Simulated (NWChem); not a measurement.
Atomisation of morpholine (C4H9NO)

```xyz
15

C     -0.7238     0.1845     1.2035
C      0.7608    -0.1836     1.1713
O      1.3914     0.3154     0.0000
C      0.7608    -0.1836    -1.1713
C     -0.7238     0.1845    -1.2035
N     -1.3599    -0.3417     0.0000
H     -0.8026     1.3017     1.2958
H     -1.1984    -0.2610     2.1035
H      0.8580    -1.2974     1.2196
H      1.2976     0.2562     2.0363
H      0.8580    -1.2974    -1.2196
H      1.2976     0.2562    -2.0363
H     -1.1984    -0.2610    -2.1035
H     -0.8026     1.3017    -1.2958
H     -2.3654    -0.1417     0.0000
```
Charge 0, spin multiplicity 1.

Program: NWChem. All single points use one geometry, from PBE/def2-SVP, with no frequency check, so it may be a saddle point. It is one conformer; others weren't searched.

Basis set: def2-SVP. The atomisation energy is electronic alone: no zero-point, thermal, spin-orbit or counterpoise terms. No value is extrapolated to the basis-set limit. Free atoms are single determinants with multiplicities C 3, O 3, N 4, H 2.

The stability of the SCF solutions was not checked. Open-shell Hartree-Fock references start from PBE0 orbitals.

**Question.** Order these methods by the atomisation energy they give, lowest first: HF, LDA (SVWN5), BHandHLYP, PBE0.

**Answer.** HF (1037.1 kcal/mol), BHandHLYP (1388.4 kcal/mol), PBE0 (1446.6 kcal/mol), LDA (SVWN5) (1669.6 kcal/mol)
